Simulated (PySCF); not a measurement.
# GeF2 (SMILES [F][Ge][F]): r2SCAN/STO-3G

Aim: the vertical ionisation energy of GeF2 at r2SCAN/STO-3G, from 2 runs. Input form: a Python script.

Program for the calculation: PySCF 2.14.0.

6 further runs of the same task are left out: 6 set aside as unsound or not needed.

### Step 1. The structure to begin with

The species is GeF2 (3 atoms), meant as a singlet with charge 0. As SMILES, `[F][Ge][F]`. Geometry: a GFN2-xTB relaxation, a rough one for these elements and not checked as a minimum.

Bond lengths: Ge1–F2 1.800 Å, Ge1–F3 1.798 Å. Angles: F2–Ge1–F3 94.7°.

### Step 2. The energy at r2SCAN/STO-3G

run.py

```python
from pyscf import gto, dft

mol = gto.Mole()
mol.atom = [
    ('Ge', (0.004500, -0.007920, -0.812340)),
    ('F', (1.320810, -0.018750, 0.415140)),
    ('F', (-1.325320, 0.026670, 0.397200)),
]
mol.spin = 0
mol.max_memory = 1860
mol.basis = 'sto-3g'
mol.charge = 0
mol.verbose = 3
mol.build()

calc0 = dft.RKS(mol, xc='r2scan')
calc0.grids.level = 5
calc0.conv_tol = 1e-10
calc0.kernel()
if not calc0.converged:
    calc0 = calc0.newton().run(calc0.mo_coeff, calc0.mo_occ)

energy = calc0.e_tot
print('Final energy', energy)
```

Command:

```sh
$ OMP_NUM_THREADS=1 python run.py
```

Standard output:

```text
converged SCF energy = -2249.84544661058
Final energy -2249.845446610579
```

Run time: 2.2 s. Hardware: 1 thread of AMD EPYC 9R45 (Zen 5), shared host; peak memory 0.24 GiB.

### Step 3. The doublet cation, same level

input.xyz

```xyz
3

Ge     0.004500    -0.007920    -0.812340
F      1.320810    -0.018750     0.415140
F     -1.325320     0.026670     0.397200
```

run.py

```python
from pyscf import gto, dft

mol = gto.Mole()
mol.atom = 'input.xyz'
mol.spin = 1
mol.charge = 1
mol.basis = 'sto-3g'
mol.max_memory = 1860
mol.verbose = 3
mol.build()

calc0 = dft.UKS(mol, xc='r2scan')
calc0.grids.level = 5
calc0.conv_tol = 1e-10
calc0.kernel()
if not calc0.converged:
    calc0 = calc0.newton().run(calc0.mo_coeff, calc0.mo_occ)

energy = calc0.e_tot
print('Final energy', energy)
```

Command:

```sh
$ OMP_NUM_THREADS=1 python run.py
```

Standard output:

```text
WARN: HOMO -0.536138922759656 >= LUMO -0.536138922759655

converged SCF energy = -2249.58115112379  <S^2> = 0.75506195  2S+1 = 2.0050556
Final energy -2249.581151123794
```

It took 4.2 s on 1 thread of AMD EPYC 9R45 (Zen 5), shared host; peak memory 0.25 GiB.

### Step 4. What came out

At r2SCAN/STO-3G:

| quantity | value |
| --- | --- |
| singlet GeF2: total energy | -2249.84545 Eh |
| singlet GeF2: dipole moment | 0.05 D |
| singlet GeF2: HOMO energy | -0.91 eV |
| singlet GeF2: LUMO energy | 0.65 eV |
| singlet GeF2: HOMO–LUMO gap | 1.56 eV |
| doublet cation: total energy | -2249.58115 Eh |
| doublet cation: HOMO energy (highest over α and β) | -12.89 eV |
| doublet cation: LUMO energy (lowest over α and β) | -11.85 eV |
| doublet cation: ⟨S²⟩ | 0.755 |
| vertical ionisation energy (to the doublet cation) | 7.192 eV |

**Reading.** The vertical ionisation energy comes to 7.19 eV (694 kJ/mol). The negative HOMO energy of the first species, 0.91 eV, lies 6.28 eV below that difference. In a minimal basis such a difference can be off by several eV, whatever the method.
